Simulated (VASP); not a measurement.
**RbBr in VASP: one cell, several levels of theory**

What does VASP give for wurtzite RbBr (it has left that coordination), the cell held fixed? Runs: PBE, LDA, PBEsol. The results are then set beside those of the unnamed code for the same cell. This is a trial cell built on a prototype, not taken from a measured structure, and it needn't be the compound's ground state.

Code: VASP 6.6.1. PAW datasets, plane waves. Computed, not measured; no magnetism was allowed, and the structure may never have been made.

### Step 1. The system as given

The cell comes from an earlier relaxation with r2SCAN in another program.

It is hexagonal, P6_3/mmc (No. 194); conventional cell a = 5.890 Å, c = 6.870 Å, 51.61 Å³ an atom. Around Rb lie 5 Br at 3.40–3.44 Å; around Br lie 5 Rb at 3.40–3.44 Å.

As a file:

```
CELL_PARAMETERS angstrom
5.89014 0.00000 0.00000
-2.94507 5.10101 0.00000
0.00000 0.00000 6.87033
ATOMIC_POSITIONS crystal
Rb 0.33333 0.66667 0.93750
Rb 0.66667 0.33333 0.43750
Br 0.33333 0.66667 0.43750
Br 0.66667 0.33333 0.93750
```

### Step 2. PBE at this geometry

The input, INCAR:

```
ENCUT = 520.000000
SIGMA = 0.020000
EDIFF = 1.00e-07
GGA = PE
PREC = Accurate
IBRION = -1
ISIF = 2
ISMEAR = -1
NBANDS = 24
NELM = 120
NSW = 0
LASPH = .TRUE.
LCHARG = .FALSE.
LWAVE = .FALSE.
LREAL = .FALSE.
```

The input, KPOINTS:

```
KPOINTS created by Atomic Simulation Environment
0
Gamma
6 6 4
0 0 0
```

The input, KPOINTS_OPT:

```
special points
6
Reciprocal
0.0000000000 0.0000000000 0.0000000000 1
0.5000000000 0.0000000000 0.0000000000 1
0.3333333333 0.3333333333 0.0000000000 1
0.0000000000 0.0000000000 0.5000000000 1
0.5000000000 0.0000000000 0.5000000000 1
0.3333333333 0.3333333333 0.5000000000 1
```

The input, POSCAR:

```
Rb Br
 1.0000000000000000
     5.8901392059322220    0.0000000000000000    0.0000000000000000
    -2.9450696029661110    5.1010101841640054    0.0000000000000000
     0.0000000000000000    0.0000000000000000    6.8703328346430190
 Rb  Br
   2   2
Cartesian
  0.0000000000000001  3.4006734561093364 -0.4293958021651889
  2.9450696029661105  1.7003367280546682  3.0057706151563202
  0.0000000000000001  3.4006734561093364  3.0057706151563202
  2.9450696029661105  1.7003367280546682  6.4409370324778292
```

The run uses the recommended PBE PAW datasets (32 valence electrons a neutral cell).

Command:

```bash
> mpirun -np 1 vasp_std
```

Standard output, without the iteration lines:

```text
POSCAR found type information on POSCAR RbBr
 POSCAR found :  2 types and       4 ions
 LDA part: xc-table for (Slater+PW92), standard interpolation
 POSCAR, INCAR and KPOINTS ok, starting setup
 FFT: planning ... GRIDC
 FFT: planning ... GRID_SOFT
 FFT: planning ... GRID
 WAVECAR not read
 entering main loop
 Start KPOINTS_OPT (optional k-point list driver)
k-point batch [1-6\6]
```

OSZICAR:

```text
N       E                     dE             d eps       ncg     rms          rms(c)
DAV:   1     0.222206177673E+03    0.22221E+03   -0.12537E+04  1008   0.107E+03
DAV:   2     0.108219365814E+02   -0.21138E+03   -0.20014E+03  1320   0.216E+02
DAV:   3    -0.121937715120E+02   -0.23016E+02   -0.22918E+02  1648   0.724E+01
DAV:   4    -0.127056011683E+02   -0.51183E+00   -0.51121E+00  1352   0.118E+01
DAV:   5    -0.127283608071E+02   -0.22760E-01   -0.22759E-01  1528   0.165E+00    0.398E+00
DAV:   6    -0.121074994099E+02    0.62086E+00   -0.89355E-01  1176   0.321E+00    0.272E+00
DAV:   7    -0.120179922444E+02    0.89507E-01   -0.47653E-01  1248   0.237E+00    0.134E+00
DAV:   8    -0.120506653400E+02   -0.32673E-01   -0.54458E-02  1280   0.962E-01    0.202E-01
DAV:   9    -0.120591191556E+02   -0.84538E-02   -0.17226E-02  1104   0.457E-01    0.154E-01
DAV:  10    -0.120612385295E+02   -0.21194E-02   -0.25631E-03  1032   0.257E-01    0.298E-02
DAV:  11    -0.120614873844E+02   -0.24885E-03   -0.36391E-04  1240   0.859E-02    0.202E-02
DAV:  12    -0.120615528855E+02   -0.65501E-04   -0.85529E-05  1056   0.559E-02    0.731E-03
DAV:  13    -0.120615543996E+02   -0.15141E-05   -0.24870E-06  1584   0.737E-03    0.577E-03
DAV:  14    -0.120615550278E+02   -0.62818E-06   -0.45664E-06  1128   0.103E-02    0.864E-04
DAV:  15    -0.120615551704E+02   -0.14264E-06   -0.21251E-07  1096   0.236E-03    0.533E-04
DAV:  16    -0.120615551338E+02    0.36630E-07   -0.23833E-08   936   0.875E-04
   1 F= -.12061555E+02 E0= -.12061555E+02  d E =-.179809E-10
       N       E                     dE             ncg
DAV:   1     0.769552486644E+03   -0.39338E+04      288
DAV:   2    -0.468100974527E+03   -0.12377E+04      376
DAV:   3    -0.603752394066E+03   -0.13565E+03      480
DAV:   4    -0.606977618281E+03   -0.32252E+01      416
DAV:   5    -0.607099239172E+03   -0.12162E+00      416
DAV:   6    -0.607100704135E+03   -0.14650E-02      424
DAV:   7    -0.607100729567E+03   -0.25432E-04      416
DAV:   8    -0.607100730007E+03   -0.43961E-06      424
DAV:   9    -0.607100730011E+03   -0.48744E-08      272
```

The lines after F= are the extra pass for the points of KPOINTS_OPT, at fixed density; their E is not a total energy.

OUTCAR, selected sections:

```text
k-points           NKPTS =     21   k-points in BZ     NKDIM =     21   number of bands    NBANDS=     24

   NELECT =      32.0000    total number of electrons

   dimension x,y,z NGX =    48 NGY =   48 NGZ =   54
   dimension x,y,z NGXF=    96 NGYF=   96 NGZF=  108

  energy-cutoff  :      520.00
  volume of cell :      206.42
      direct lattice vectors                 reciprocal lattice vectors
     5.890139206  0.000000000  0.000000000     0.169775274  0.098019800  0.000000000
    -2.945069603  5.101010184  0.000000000     0.000000000  0.196039601  0.000000000
     0.000000000  0.000000000  6.870332835     0.000000000  0.000000000  0.145553356

 k-points in reciprocal lattice and weights: KPOINTS created by Atomic Simulation Env
   0.00000000  0.00000000  0.00000000       0.007
   0.16666667  0.00000000  0.00000000       0.042
   0.33333333 -0.00000000  0.00000000       0.042
   0.50000000 -0.00000000  0.00000000       0.021
   0.16666667  0.16666667  0.00000000       0.042
   0.33333333  0.16666667  0.00000000       0.083
   0.33333333  0.33333333  0.00000000       0.014
   0.00000000  0.00000000  0.25000000       0.014
[... 13 more k-points ...]

 E-fermi :  -2.1806

 k-point     1 :       0.0000    0.0000    0.0000
  band No.  band energies     occupation
      1     -27.2143      2.00000
      2     -27.2051      2.00000
      3     -14.7116      2.00000
      4     -14.6695      2.00000
      5     -11.4194      2.00000
      6     -11.3728      2.00000
      7     -11.3728      2.00000
      8     -11.3188      2.00000
      9     -11.3188      2.00000
     10     -11.2812      2.00000
     11      -2.9781      2.00000
     12      -2.9561      2.00000
     13      -2.9561      2.00000
     14      -2.8612      2.00000
     15      -2.8612      2.00000
     16      -2.5936      2.00000
     17       1.4687      0.00000
     18       4.2384      0.00000
     19       4.4890      0.00000
     20       4.4890      0.00000
     21       5.2955      0.00000
     22       5.4369      0.00000
     23       5.4369      0.00000
     24       5.8279      0.00000

 k-point     2 :       0.1667    0.0000    0.0000
  band No.  band energies     occupation
      1     -27.2136      2.00000
      2     -27.2055      2.00000
      3     -14.7181      2.00000
      4     -14.6814      2.00000
      5     -11.4106      2.00000
      6     -11.3777      2.00000
      7     -11.3535      2.00000
      8     -11.3188      2.00000
      9     -11.3037      2.00000
     10     -11.2888      2.00000
     11      -2.9975      2.00000
     12      -2.9602      2.00000
     13      -2.9500      2.00000
     14      -2.9049      2.00000
     15      -2.8220      2.00000
     16      -2.6227      2.00000
     17       1.7993      0.00000
     18       4.3004      0.00000
     19       4.3596      0.00000
     20       4.5622      0.00000
     21       4.7012      0.00000
     22       5.4224      0.00000
     23       5.4478      0.00000
     24       5.5884      0.00000

 k-point     3 :       0.3333   -0.0000    0.0000
  band No.  band energies     occupation
      1     -27.2119      2.00000
      2     -27.2065      2.00000
      3     -14.7297      2.00000
      4     -14.7062      2.00000
      5     -11.3884      2.00000
      6     -11.3871      2.00000
      7     -11.3193      2.00000
      8     -11.3150      2.00000
      9     -11.3087      2.00000
     10     -11.2740      2.00000
     11      -3.0867      2.00000
     12      -2.9628      2.00000
     13      -2.9297      2.00000
     14      -2.9111      2.00000
     15      -2.7503      2.00000
     16      -2.6938      2.00000
     17       2.5986      0.00000
     18       3.8903      0.00000
     19       3.9699      0.00000
     20       4.0300      0.00000
     21       5.2912      0.00000
     22       5.4173      0.00000
     23       5.4560      0.00000
     24       5.6567      0.00000

 k-point     4 :       0.5000   -0.0000    0.0000
  band No.  band energies     occupation
      1     -27.2106      2.00000
      2     -27.2075      2.00000
      3     -14.7335      2.00000
      4     -14.7203      2.00000
      5     -11.3916      2.00000
      6     -11.3709      2.00000
      7     -11.3250      2.00000
      8     -11.3198      2.00000
      9     -11.2958      2.00000
     10     -11.2595      2.00000
     11      -3.1295      2.00000
     12      -2.9837      2.00000
     13      -2.9175      2.00000
     14      -2.8679      2.00000
     15      -2.7478      2.00000
     16      -2.7159      2.00000
     17       3.1904      0.00000
     18       3.5658      0.00000
     19       3.7910      0.00000
     20       3.9231      0.00000
     21       4.8527      0.00000
     22       5.4522      0.00000
     23       5.4602      0.00000
     24       5.9262      0.00000

 k-point     5 :       0.1667    0.1667    0.0000
  band No.  band energies     occupation
      1     -27.2123      2.00000
      2     -27.2062      2.00000
      3     -14.7271      2.00000
      4     -14.6997      2.00000
      5     -11.3949      2.00000
      6     -11.3877      2.00000
      7     -11.3237      2.00000
      8     -11.3173      2.00000
      9     -11.3028      2.00000
     10     -11.2812      2.00000
     11      -3.0320      2.00000
     12      -3.0050      2.00000
     13      -2.9261      2.00000
     14      -2.9134      2.00000
     15      -2.7680      2.00000
     16      -2.6732      2.00000
     17       2.3621      0.00000
     18       3.8098      0.00000
     19       4.0441      0.00000
     20       4.4838      0.00000
     21       5.1194      0.00000
     22       5.3653      0.00000
     23       5.5610      0.00000
     24       5.5964      0.00000

[... the tables of k-points 6 to 21 left out ...]

  Total        0.3490087      0.3490087      0.5201437      0.0000000     -0.0000000     -0.0000000
  in kB        2.7088644      2.7088644      4.0371451      0.0000000     -0.0000000     -0.0000000
  external PRESSURE =       3.1516247 kB  Pullay stress =       0.0000000 kB

 POSITION                                       TOTAL-FORCE (eV/Angst)
 -----------------------------------------------------------------------------------
      0.00000      3.40067      6.44094         0.000000      0.000000     -0.000000
      2.94507      1.70034      3.00577         0.000000     -0.000000      0.000000
      0.00000      3.40067      3.00577        -0.000000      0.000000      0.000000
      2.94507      1.70034      6.44094         0.000000     -0.000000      0.000000
 -----------------------------------------------------------------------------------
    total drift:                               -0.000000     -0.000000     -0.000024

  FREE ENERGIE OF THE ION-ELECTRON SYSTEM (eV)
  ---------------------------------------------------
  free  energy   TOTEN  =       -12.0615551338 eV

  energy  without entropy=      -12.0615551338  energy(sigma->0) =      -12.06155513
```

Hardware: 1 MPI rank of Intel Xeon Platinum 8488C, shared host.

The levels at the points of KPOINTS_OPT are read from vasprun.xml.

Levels at the named points, in eV from the top of band v (v: the last filled band by count, c: the next):

```
point    v−1      v     c   c+1
    Γ  -0.27   0.00  4.06  6.83
    M  -0.15  -0.12  5.78  6.16
    K  -0.22  -0.10  5.60  5.85
    A  -0.33  -0.33  5.21  5.21
    L  -0.25  -0.25  6.14  6.14
    H  -0.26  -0.26  6.03  6.03
```

PBE gives a direct gap of 4.06 eV at Γ. Pressure: 0.32 GPa; the forces vanish within 0.01 eV/Å.

### Step 3. LDA at this geometry

The input, INCAR:

```
ENCUT = 520.000000
SIGMA = 0.010000
EDIFF = 1.00e-07
GGA = CA
PREC = Accurate
IBRION = -1
ISIF = 2
ISMEAR = 0
NBANDS = 24
NELM = 120
NSW = 0
LASPH = .TRUE.
LCHARG = .FALSE.
LWAVE = .FALSE.
LREAL = .FALSE.
```

KPOINTS is that of step 2.

KPOINTS_OPT is that of step 2.

POSCAR is that of step 2.

The run uses the recommended LDA PAW datasets (32 valence electrons a neutral cell).

Command:

```bash
> mpirun -np 1 vasp_std
```

Printed to the terminal (iteration lines stand in OSZICAR):

```text
POSCAR found type information on POSCAR RbBr
 POSCAR found :  2 types and       4 ions
 LDA part: xc-table for (Slater(with rela. corr.)+CA(PZ))
 , standard interpolation
 POSCAR, INCAR and KPOINTS ok, starting setup
 FFT: planning ... GRIDC
 FFT: planning ... GRID_SOFT
 FFT: planning ... GRID
 WAVECAR not read
 entering main loop
 Start KPOINTS_OPT (optional k-point list driver)
k-point batch [1-6\6]
```

OSZICAR:

```text
N       E                     dE             d eps       ncg     rms          rms(c)
DAV:   1     0.216741920054E+03    0.21674E+03   -0.12521E+04  1008   0.107E+03
DAV:   2     0.935701515798E+01   -0.20738E+03   -0.19629E+03  1312   0.216E+02
DAV:   3    -0.131865213245E+02   -0.22544E+02   -0.22447E+02  1640   0.715E+01
DAV:   4    -0.137069456341E+02   -0.52042E+00   -0.51975E+00  1352   0.118E+01
DAV:   5    -0.137311599399E+02   -0.24214E-01   -0.24213E-01  1536   0.168E+00    0.394E+00
DAV:   6    -0.131424364705E+02    0.58872E+00   -0.84082E-01  1176   0.307E+00    0.272E+00
DAV:   7    -0.130345776567E+02    0.10786E+00   -0.35816E-01  1240   0.204E+00    0.127E+00
DAV:   8    -0.130396497924E+02   -0.50721E-02   -0.47211E-02  1392   0.797E-01    0.176E-01
DAV:   9    -0.130435355308E+02   -0.38857E-02   -0.13168E-02  1200   0.367E-01    0.147E-01
DAV:  10    -0.130442809311E+02   -0.74540E-03   -0.32706E-03  1072   0.230E-01    0.321E-02
DAV:  11    -0.130444231572E+02   -0.14223E-03   -0.19372E-04  1272   0.650E-02    0.195E-02
DAV:  12    -0.130444793861E+02   -0.56229E-04   -0.76359E-05  1088   0.357E-02    0.777E-03
DAV:  13    -0.130444795051E+02   -0.11905E-06   -0.45911E-06  1616   0.851E-03    0.542E-03
DAV:  14    -0.130444794531E+02    0.51982E-07   -0.14311E-06  1256   0.510E-03    0.153E-03
DAV:  15    -0.130444795191E+02   -0.65937E-07   -0.11039E-07   872   0.163E-03
   1 F= -.13044480E+02 E0= -.13044480E+02  d E =-.233691E-38
       N       E                     dE             ncg
DAV:   1     0.706451482670E+03   -0.39969E+04      288
DAV:   2    -0.504520261292E+03   -0.12110E+04      376
DAV:   3    -0.637713192168E+03   -0.13319E+03      480
DAV:   4    -0.640955535075E+03   -0.32423E+01      416
DAV:   5    -0.641078353186E+03   -0.12282E+00      424
DAV:   6    -0.641079893508E+03   -0.15403E-02      416
DAV:   7    -0.641079921799E+03   -0.28291E-04      424
DAV:   8    -0.641079922276E+03   -0.47631E-06      408
DAV:   9    -0.641079922281E+03   -0.52733E-08      280
```

Parts of OUTCAR:

```text
k-points           NKPTS =     21   k-points in BZ     NKDIM =     21   number of bands    NBANDS=     24

   NELECT =      32.0000    total number of electrons

   dimension x,y,z NGX =    48 NGY =   48 NGZ =   54
   dimension x,y,z NGXF=    96 NGYF=   96 NGZF=  108

  energy-cutoff  :      520.00
  volume of cell :      206.42
      direct lattice vectors                 reciprocal lattice vectors
     5.890139206  0.000000000  0.000000000     0.169775274  0.098019800  0.000000000
    -2.945069603  5.101010184  0.000000000     0.000000000  0.196039601  0.000000000
     0.000000000  0.000000000  6.870332835     0.000000000  0.000000000  0.145553356

 k-points in reciprocal lattice and weights: KPOINTS created by Atomic Simulation Env
   0.00000000  0.00000000  0.00000000       0.007
   0.16666667  0.00000000  0.00000000       0.042
   0.33333333 -0.00000000  0.00000000       0.042
   0.50000000 -0.00000000  0.00000000       0.021
   0.16666667  0.16666667  0.00000000       0.042
   0.33333333  0.16666667  0.00000000       0.083
   0.33333333  0.33333333  0.00000000       0.014
   0.00000000  0.00000000  0.25000000       0.014
[... 13 more k-points ...]

 E-fermi :  -2.7131

 k-point     1 :       0.0000    0.0000    0.0000
  band No.  band energies     occupation
      1     -27.2898      2.00000
      2     -27.2800      2.00000
      3     -14.9432      2.00000
      4     -14.8998      2.00000
      5     -11.5731      2.00000
      6     -11.5173      2.00000
      7     -11.5173      2.00000
      8     -11.4588      2.00000
      9     -11.4588      2.00000
     10     -11.4235      2.00000
     11      -3.2061      2.00000
     12      -3.1794      2.00000
     13      -3.1794      2.00000
     14      -3.0801      2.00000
     15      -3.0801      2.00000
     16      -2.8018      2.00000
     17       0.9767      0.00000
     18       3.8095      0.00000
     19       4.0275      0.00000
     20       4.0275      0.00000
     21       4.8828      0.00000
     22       5.0301      0.00000
     23       5.0301      0.00000
     24       5.3486      0.00000

 k-point     2 :       0.1667    0.0000    0.0000
  band No.  band energies     occupation
      1     -27.2891      2.00000
      2     -27.2804      2.00000
      3     -14.9498      2.00000
      4     -14.9118      2.00000
      5     -11.5636      2.00000
      6     -11.5226      2.00000
      7     -11.4974      2.00000
      8     -11.4588      2.00000
      9     -11.4435      2.00000
     10     -11.4318      2.00000
     11      -3.2241      2.00000
     12      -3.1876      2.00000
     13      -3.1728      2.00000
     14      -3.1287      2.00000
     15      -3.0386      2.00000
     16      -2.8329      2.00000
     17       1.3137      0.00000
     18       3.8393      0.00000
     19       3.9012      0.00000
     20       4.1356      0.00000
     21       4.2743      0.00000
     22       4.9632      0.00000
     23       5.0437      0.00000
     24       5.1987      0.00000

 k-point     3 :       0.3333   -0.0000    0.0000
  band No.  band energies     occupation
      1     -27.2872      2.00000
      2     -27.2815      2.00000
      3     -14.9613      2.00000
      4     -14.9369      2.00000
      5     -11.5396      2.00000
      6     -11.5327      2.00000
      7     -11.4593      2.00000
      8     -11.4578      2.00000
      9     -11.4533      2.00000
     10     -11.4133      2.00000
     11      -3.3206      2.00000
     12      -3.1916      2.00000
     13      -3.1511      2.00000
     14      -3.1365      2.00000
     15      -2.9627      2.00000
     16      -2.9085      2.00000
     17       2.1281      0.00000
     18       3.4470      0.00000
     19       3.5148      0.00000
     20       3.5685      0.00000
     21       4.8058      0.00000
     22       5.0165      0.00000
     23       5.0583      0.00000
     24       5.2001      0.00000

 k-point     4 :       0.5000   -0.0000    0.0000
  band No.  band energies     occupation
      1     -27.2858      2.00000
      2     -27.2825      2.00000
      3     -14.9650      2.00000
      4     -14.9513      2.00000
      5     -11.5375      2.00000
      6     -11.5207      2.00000
      7     -11.4710      2.00000
      8     -11.4598      2.00000
      9     -11.4380      2.00000
     10     -11.3985      2.00000
     11      -3.3664      2.00000
     12      -3.2141      2.00000
     13      -3.1381      2.00000
     14      -3.0912      2.00000
     15      -2.9658      2.00000
     16      -2.9262      2.00000
     17       2.7854      0.00000
     18       3.0518      0.00000
     19       3.3366      0.00000
     20       3.4614      0.00000
     21       4.3515      0.00000
     22       5.0580      0.00000
     23       5.0955      0.00000
     24       5.4710      0.00000

 k-point     5 :       0.1667    0.1667    0.0000
  band No.  band energies     occupation
      1     -27.2877      2.00000
      2     -27.2812      2.00000
      3     -14.9587      2.00000
      4     -14.9304      2.00000
      5     -11.5466      2.00000
      6     -11.5333      2.00000
      7     -11.4657      2.00000
      8     -11.4582      2.00000
      9     -11.4469      2.00000
     10     -11.4206      2.00000
     11      -3.2617      2.00000
     12      -3.2349      2.00000
     13      -3.1522      2.00000
     14      -3.1358      2.00000
     15      -2.9814      2.00000
     16      -2.8866      2.00000
     17       1.8869      0.00000
     18       3.3491      0.00000
     19       3.6077      0.00000
     20       4.0283      0.00000
     21       4.6934      0.00000
     22       4.9092      0.00000
     23       5.1014      0.00000
     24       5.1928      0.00000

[... the tables of k-points 6 to 21 left out ...]

  Total       -1.3394383     -1.3394383     -1.6791171     -0.0000000     -0.0000000      0.0000000
  in kB      -10.3961799    -10.3961799    -13.0326294     -0.0000000     -0.0000000      0.0000000
  external PRESSURE =     -11.2749964 kB  Pullay stress =       0.0000000 kB

 POSITION                                       TOTAL-FORCE (eV/Angst)
 -----------------------------------------------------------------------------------
      0.00000      3.40067      6.44094         0.000000     -0.000000     -0.000000
      2.94507      1.70034      3.00577         0.000000      0.000000     -0.000000
      0.00000      3.40067      3.00577        -0.000000     -0.000000      0.000000
      2.94507      1.70034      6.44094         0.000000      0.000000     -0.000000
 -----------------------------------------------------------------------------------
    total drift:                               -0.000000     -0.000000     -0.000035

  FREE ENERGIE OF THE ION-ELECTRON SYSTEM (eV)
  ---------------------------------------------------
  free  energy   TOTEN  =       -13.0444795191 eV

  energy  without entropy=      -13.0444795191  energy(sigma->0) =      -13.04447952
```

Hardware: 1 MPI rank of Intel Xeon Platinum 8488C, shared host.

The levels at the points of KPOINTS_OPT are read from vasprun.xml.

Near the gap, in eV above the top of the last filled band v; c is the band after it:

```
point    v−1      v     c   c+1
    Γ  -0.28   0.00  3.78  6.61
    M  -0.16  -0.12  5.59  5.85
    K  -0.23  -0.10  5.41  5.60
    A  -0.35  -0.35  4.97  4.97
    L  -0.26  -0.26  5.92  5.92
    H  -0.27  -0.27  5.82  5.82
```

The LDA gap is 3.78 eV, direct at Γ. Pressure: -1.13 GPa; the forces vanish within 0.01 eV/Å.

[end of part 1 of 2]

Wall times with 4 atoms in the input: LDA single point, 1.8 min; PBEsol single point, 1.9 min; PBE single point, 2.3 min. They ran on one MPI rank of Intel Xeon Platinum 8488C. Each time covers all that its run computed. The machines were shared with other jobs, which can slow a run.
